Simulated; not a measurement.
**GaH− (doublet): inputs that go wrong at distance Ga1–H2 = 1.854 Å**

2 inputs are run for GaH− (doublet) as typed; the log has to tell whether the result can be used and what must change.

Program: an electronic-structure code, Gaussian basis. Level of theory: the settings change from run to run. These are calculated values, not measurements.

13 further runs of the same task are left out: 11 that didn't finish, 2 set aside as unsound or not needed.

**1. The geometry**

The geometry derives from a PBE0/def2-TZVPD stationary point (not a proven minimum). One bond is set to the value named and the two fragments are kept rigid. No spin-orbit coupling is included. 

2 atoms, charge -1, spin multiplicity 2.

Atoms are counted from 1 here; the program's logs count them from 0.

Bond lengths: Ga1–H2 1.854 Å.

**2. Attempt 1**

Contents of in.yaml:

```yaml
crystal:
  periodic: [false, false, false]
  atoms:
    - {symbol: Ga, position_ang: [0.000000, 0.000000, 0.000000]}
    - {symbol: H, position_ang: [0.000000, 0.000000, 1.854000]}
basis:
  gaussian: {orbitals: pcseg-2}
total_charge: -1
magnetization: {spin_polarized: true, initial_magnetization: 2}
hamiltonian: {xc: {name: PBE}}
correlation: {method: ccsd_t, electrons: valence}
output: {forces: true}
```

On the command line:

```sh
$ dft run in.yaml --threads 1 --pin off --events-out ev --progress --plain --max-ram 2393MiB
```

The program printed:

```text
Error: a molecule whose nuclei and cores have a total charge of 32 cannot have a net charge of -1 together with 2 unpaired electrons
```

Wall time 0.03 s (1 thread of Arm Neoverse V2, shared host).

What is wrong: The run was refused. The number of unpaired electrons doesn't fit the electron count. To mend it, make charge and initial_magnetization agree.

**3. Attempt 2**

Contents of in.yaml:

```yaml
crystal:
  periodic: [false, false, false]
  atoms:
    - {symbol: Ga, position_ang: [0.000000, 0.000000, 0.000000]}
    - {symbol: H, position_ang: [0.000000, 0.000000, 1.854000]}
basis:
  gaussian: {orbitals: aug-cc-pVDZ, fitting: {mean_field: def2-universal-jkfit}, point_charges: [{charge: 0.50, position_ang: [3.790, -0.080, 0.469]}]}
total_charge: -1
magnetization: {spin_polarized: false, initial_magnetization: 1}
correlation: {method: dmrg, electrons: outside_noble_gas}
scf: {lower_state_search: off}
```

Launched as before.

The program printed:

```text
Error: YAML parse error: error: line 10 column 23: unknown variant `dmrg`, expected one of mp2, rpa, ccsd, ccsd_t, bccd, bccd_t, ccsdt, ccsdt_q, ccsdt_q_b, ccsdtq, fci, sc_nevpt2, fic_nevpt4_sd, fic_mrcisd_q, fic_mrcisd_q_relaxed
  --> <input>:10:23
   |
 8 | total_charge: -1
 9 | magnetization: {spin_polarized: false, initial_magnetization: 1}
10 | correlation: {method: dmrg, electrons: outside_noble_gas}
   |                       ^ unknown variant `dmrg`, expected one of mp2, rpa, ccsd, ccsd_t, bccd, bccd_t, ccsdt, ccsdt_q, ccsdt_q_b, ccsdtq, fci, sc_nevpt2, fic_nevpt4_sd, fic_mrcisd_q, fic_mrcisd_q_relaxed
11 | scf: {lower_state_search: off}
   |
```

Run time: 0.03 s. Hardware: 1 thread of Arm Neoverse V2, shared host.

What is wrong: The run was refused. The method's name isn't one that the program knows. To mend it, name one from the list in the message.

**4. How the runs ended**

| attempt | level | ended | cause | time |
| --- | --- | --- | --- | --- |
| 1 | CCSD(T)/pcseg-2 | refused | the number of unpaired electrons doesn't fit the electron count | 0.03 s |
| 2 | 'dmrg'/aug-cc-pVDZ | refused | the method's name isn't one that the program knows | 0.03 s |

2 refused.
